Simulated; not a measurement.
# Ti3Pd: the cost of one run

Computed with an electronic-structure code (DFT PBE, scalar-relativistic, plane waves, PAW, unless a step's input says otherwise).

2 further runs of the same task are left out: 1 that didn't finish, 1 set aside as unsound or not needed.

## (1) The structure to begin with

The structure is cubic, space group Pm-3m (No. 221). The conventional cell has a = 3.722 Å, b = 3.722 Å, c = 3.722 Å, α = 90.00°, β = 90.00°, γ = 90.00°. Around Cu (site symmetry 4/mmm) lie 8 Cu at 2.63 Å and 4 Pd at 2.63 Å. Pd (site symmetry m-3m) is surrounded by 12 Cu at 2.63 Å.

Coordinates:

```
CELL_PARAMETERS angstrom
3.72200 0.00000 0.00000
0.00000 3.72200 0.00000
0.00000 0.00000 3.72200
ATOMIC_POSITIONS crystal
Cu 0.00000 0.50000 0.50000
Cu 0.50000 0.00000 0.50000
Cu 0.50000 0.50000 0.00000
Pd 0.00000 0.00000 0.00000
```

The structure comes from the Crystallography Open Database.

## (2) One element swapped: Cu → Ti, first probe

The change: Ti takes all sites of Cu, and lengths are scaled by 1.094 as a first guess of the size; strain xx, yy, zz, yz, xz, xy = +0.1, +0.1, +0.1, +0.0, +0.0, +0.0 %.

Input file input.yaml:

```yaml
crystal:
  lattice:
    - [4.0784164103, 0.0, 0.0]
    - [0.0, 4.0784164103, 0.0]
    - [0.0, 0.0, 4.0784164103]
  atoms:
    - { symbol: Ti, position: [0.0, 0.5, 0.5] }
    - { symbol: Ti, position: [0.5, 0.0, 0.5] }
    - { symbol: Ti, position: [0.5, 0.5, 0.0] }
    - { symbol: Pd, position: [0.0, 0.0, 0.0] }
basis:
  ecutwfc: 420
kpoints:
  mp_grid: { grid: [4, 4, 4] }
hamiltonian:
  xc: pbe
scf:
  occupations: { method: gaussian, width: 0.1 }
output:
  forces: true
  stress: true
  eigenvalues: true
```

Command:

```bash
$ dft run input.yaml --threads 1 --pin off --max-ram 1331MiB --backend cpu --events-out ev --progress --plain --runs-dir out
```

Q: Estimate wall time and peak memory on 1 thread of an x86-64 CPU, shared host.

About 2.3 s, with a peak of 0.35 GiB.
